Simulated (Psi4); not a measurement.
# UBLYP/def2-SVP (core potential) run of SnH2ClO2 (SMILES [OH][Sn]([OH])[Cl])

Aim: the vertical doublet–quartet gap of SnH2ClO2 at UBLYP/def2-SVP (core potential), from 2 runs. 

The results are computed with Psi4 1.11.

2 further runs of the same task are left out: 2 that didn't finish.

**1. The system as given**

SnH2ClO2: 6 atoms, total charge 0, spin state doublet. As SMILES, `[OH][Sn]([OH])[Cl]`. The coordinates come from a PBE0-D4/def2-TZVP relaxation. This is one conformer, not always the lowest.

Bond lengths: O1–Sn2 1.969 Å, Sn2–O3 1.960 Å, Sn2–Cl4 2.349 Å, O1–H5 0.962 Å, O3–H6 0.964 Å. Angles: O1–Sn2–O3 101.9°, O1–Sn2–Cl4 109.1°, O3–Sn2–Cl4 108.0°, Sn2–O1–H5 114.3°, Sn2–O3–H6 110.7°.

**2. Energy and gradient at UBLYP/def2-SVP (core potential)**

File input.json:

```json
{
 "schema_name": "qcschema_input",
 "schema_version": 1,
 "molecule": {
  "schema_name": "qcschema_molecule",
  "schema_version": 2,
  "symbols": ["O", "Sn", "O", "Cl", "H", "H"],
  "geometry": [-0.84546347, 2.64656144, -0.29914365, 0.70260017, -0.60131085, -1.24665232, 2.37444088, -1.60229878, 1.90427702, -2.50993424, -3.54720491, -2.09117093, -2.23497909, 3.14903961, -1.35776822, 2.59289322, -0.16591795, 3.00315276],
  "molecular_charge": 0,
  "molecular_multiplicity": 2,
  "fix_symmetry": "c1"
 },
 "driver": "gradient",
 "model": {
  "method": "blyp",
  "basis": "def2-SVP"
 },
 "keywords": {
  "reference": "uks",
  "puream": true,
  "e_convergence": 1e-09,
  "d_convergence": 1e-08,
  "scf_type": "pk",
  "dft_radial_points": 99,
  "dft_spherical_points": 590,
  "maxiter": 100
 }
}
```

On the command line:

```console
$ psi4 --qcschema input.json -n 1 --memory 1600MB
```

stdout, cut to the lines that bear on the results:

```text
[...]
    !!!  WARNING: ECP capability is in beta. Please check occupations closely.  !!!
[...]
  Running in c1 symmetry.
[...]
  Nuclear repulsion =  256.603148435302217
[...]
  Multiplicity = 2
[...]
  Nalpha       = 29
  Nbeta        = 28
[...]
    Number of basis functions: 82
[...]
   @UKS iter   1:  -825.29698316292968   -9.86269e-01   1.42000e-02 DIIS/ADIIS
[...]
   @UKS iter  14:  -825.84838963564789   -4.09273e-12   9.11600e-09 DIIS
[...]
   @S^2 Observed:                7.514979894E-01
[...]
    Orbital Energies [Eh]
    ---------------------
    Alpha Occupied:
       1A   -100.687641     2A    -18.790832     3A    -18.788854
       4A     -9.153996     5A     -6.991436     6A     -6.983254
       7A     -6.982928     8A     -4.920335     9A     -3.301118
      10A     -3.299308    11A     -3.298516    12A     -0.981022
      13A     -0.973236    14A     -0.963366    15A     -0.960671
      16A     -0.960239    17A     -0.874886    18A     -0.853214
      19A     -0.715794    20A     -0.480178    21A     -0.425111
      22A     -0.369407    23A     -0.310052    24A     -0.299119
      25A     -0.290278    26A     -0.267562    27A     -0.261708
      28A     -0.256419    29A     -0.201216
    Alpha Virtual:
[...]
  @UKS Final Energy:  -825.84838963564789
   => Energetics <=
    Nuclear Repulsion Energy =            256.6031484353022165
    One-Electron Energy =               -1732.3030895935889930
    Two-Electron Energy =                 714.0913727244699203
    DFT Exchange-Correlation Energy =     -64.2398212018310488
    Empirical Dispersion Energy =           0.0000000000000000
    VV10 Nonlocal Energy =                  0.0000000000000000
    Total Energy =                       -825.8483896356478908
[...]
 Multipole Moments:
 ------------------------------------------------------------------------------------
     Multipole            Electronic (a.u.)      Nuclear  (a.u.)        Total (a.u.)
 ------------------------------------------------------------------------------------
 L = 1.  Multiply by 2.5417464519 to convert [e a0] to [Debye]
 Dipole X            :         21.2157466          -21.0470458            0.1687008
 Dipole Y            :          9.7512479           -8.9500208            0.8012270
 Dipole Z            :        -10.7783546           10.4396358           -0.3387187
 Magnitude           :                                                    0.8860898
[...]
  -Total Gradient:
     Atom            X                  Y                   Z
    ------   -----------------  -----------------  -----------------
       1       -0.001239600362    -0.019667595825    -0.017663378196
       2       -0.014973368487     0.001498470369     0.029582039682
       3       -0.010299357466     0.021001802479    -0.015336264019
       4        0.016110523499     0.015247333284     0.003863108187
       5        0.012959875036    -0.004942356751     0.009963830803
       6       -0.002570017873    -0.013123100471    -0.010344272552
[...]
```

The result, in JSON:

```text
{
 "driver": "gradient",
 "model": {
  "method": "blyp",
  "basis": "def2-SVP"
 },
 "success": true,
 "return_result": [-0.0012396003621459317, -0.019667595824917464, -0.017663378195920787, -0.014973368487385175, 0.0014984703693692164, 0.029582039682102157, -0.010299357465634762, 0.021001802479309883, -0.015336264019438592, 0.016110523499406323, 0.01524733328436055, 0.0038631081871374415, 0.012959875036314794, -0.004942356751117261, 0.009963830802629303, -0.0025700178734618037, -0.013123100470989246, -0.010344272552438999],
 "properties": {
  "calcinfo_nbasis": 82,
  "calcinfo_nmo": 82,
  "calcinfo_nalpha": 29,
  "calcinfo_nbeta": 28,
  "calcinfo_natom": 6,
  "nuclear_repulsion_energy": 256.6031484353022,
  "return_energy": -825.8483896356479,
  "return_gradient": [-0.0012396003621459317, -0.019667595824917464, -0.017663378195920787, -0.014973368487385175, 0.0014984703693692164, 0.029582039682102157, -0.010299357465634762, 0.021001802479309883, -0.015336264019438592, 0.016110523499406323, 0.01524733328436055, 0.0038631081871374415, 0.012959875036314794, -0.004942356751117261, 0.009963830802629303, -0.0025700178734618037, -0.013123100470989246, -0.010344272552438999],
  "scf_one_electron_energy": -1732.303089593589,
  "scf_two_electron_energy": 714.0913727244699,
  "scf_xc_energy": -64.23982120183105,
  "scf_dipole_moment": [0.16870083884128562, 0.8012270406122006, -0.33871874711118366],
  "scf_total_energy": -825.8483896356479,
  "scf_total_gradient": [-0.0012396003621459317, -0.019667595824917464, -0.017663378195920787, -0.014973368487385175, 0.0014984703693692164, 0.029582039682102157, -0.010299357465634762, 0.021001802479309883, -0.015336264019438592, 0.016110523499406323, 0.01524733328436055, 0.0038631081871374415, 0.012959875036314794, -0.004942356751117261, 0.009963830802629303, -0.0025700178734618037, -0.013123100470989246, -0.010344272552438999],
  "scf_iterations": 14
 }
}
```

It took 16 s on 1 thread of Intel Xeon 6975P-C (Granite Rapids), shared host; peak memory 0.88 GiB.

**3. The quartet: the energy at UBLYP/def2-SVP (core potential)**

File input.inp:

```
memory 1.6 GB

molecule system {
  0 4
  O     -0.84546347     2.64656144    -0.29914365
  Sn     0.70260017    -0.60131085    -1.24665232
  O      2.37444088    -1.60229878     1.90427702
  Cl    -2.50993424    -3.54720491    -2.09117093
  H     -2.23497909     3.14903961    -1.35776822
  H      2.59289322    -0.16591795     3.00315276
  units bohr
  symmetry c1
}

set basis def2-SVP
set reference uks
set puream true
set e_convergence 1e-09
set d_convergence 1e-08
set scf_type pk
set dft_radial_points 99
set dft_spherical_points 590
set maxiter 100

energy('blyp')
print_variables()
```

On the command line:

```console
$ psi4 -n 1 input.inp input.out
```

input.out, cut to the lines that bear on the results:

```text
[...]
    !!!  WARNING: ECP capability is in beta. Please check occupations closely.  !!!
[...]
  Running in c1 symmetry.
[...]
  Nuclear repulsion =  256.603148435302217
[...]
  Multiplicity = 4
[...]
  Nalpha       = 30
  Nbeta        = 27
[...]
    Number of basis functions: 82
[...]
   @UKS iter   1:  -824.81393494371866   -5.03220e-01   1.55850e-02 ADIIS/DIIS
[...]
   @UKS iter  34:  -825.61630332655250   -6.53699e-11   6.20018e-09 DIIS
[...]
   @S^2 Observed:                3.753064569E+00
[...]
    Orbital Energies [Eh]
    ---------------------
    Alpha Occupied:
       1A   -100.711578     2A    -18.843995     3A    -18.829077
       4A     -9.178036     5A     -7.013806     6A     -7.011351
       7A     -7.005748     8A     -4.911164     9A     -3.293609
      10A     -3.290900    11A     -3.287195    12A     -0.985814
      13A     -0.972728    14A     -0.956615    15A     -0.953236
      16A     -0.950536    17A     -0.911458    18A     -0.886490
      19A     -0.738861    20A     -0.504487    21A     -0.458386
      22A     -0.395305    23A     -0.345890    24A     -0.337274
      25A     -0.332759    26A     -0.314496    27A     -0.297840
      28A     -0.285540    29A     -0.216694    30A     -0.037364
    Alpha Virtual:
[...]
  @UKS Final Energy:  -825.61630332655250
   => Energetics <=
    Nuclear Repulsion Energy =            256.6031484353022165
    One-Electron Energy =               -1731.2442136217264306
    Two-Electron Energy =                 713.1941559325517801
    DFT Exchange-Correlation Energy =     -64.1693940726801344
    Empirical Dispersion Energy =           0.0000000000000000
    VV10 Nonlocal Energy =                  0.0000000000000000
    Total Energy =                       -825.6163033265524973
[...]
 Multipole Moments:
 ------------------------------------------------------------------------------------
     Multipole            Electronic (a.u.)      Nuclear  (a.u.)        Total (a.u.)
 ------------------------------------------------------------------------------------
 L = 1.  Multiply by 2.5417464519 to convert [e a0] to [Debye]
 Dipole X            :         21.3580616          -21.0470458            0.3110158
 Dipole Y            :          9.5572377           -8.9500208            0.6072168
 Dipole Z            :        -10.4330757           10.4396358            0.0065601
 Magnitude           :                                                    0.6822655
[...]
```

Wall time 23 s (1 thread of Intel Xeon 6975P-C (Granite Rapids), shared host); peak memory 0.88 GiB.

**4. Outcome**

Level: UBLYP/def2-SVP (core potential).

```
                                        quantity          value
                           doublet: total energy  -825.84839 Eh
                          doublet: dipole moment         2.25 D
     doublet: HOMO energy (highest over α and β)       -5.48 eV
      doublet: LUMO energy (lowest over α and β)       -4.78 eV
                                   doublet: ⟨S²⟩          0.751
               doublet: largest force on an atom     1.707 eV/Å
                           quartet: total energy  -825.61630 Eh
                          quartet: dipole moment         1.73 D
     quartet: HOMO energy (highest over α and β)       -1.02 eV
                                   quartet: ⟨S²⟩          3.753
vertical energy of the quartet above the doublet       6.315 eV
```

What this shows: At this shape the quartet lies 6.32 eV (146 kcal/mol) above the doublet. The largest force (doublet) is 1.71 eV/Å: the shape isn't a stationary point for this species at this level.
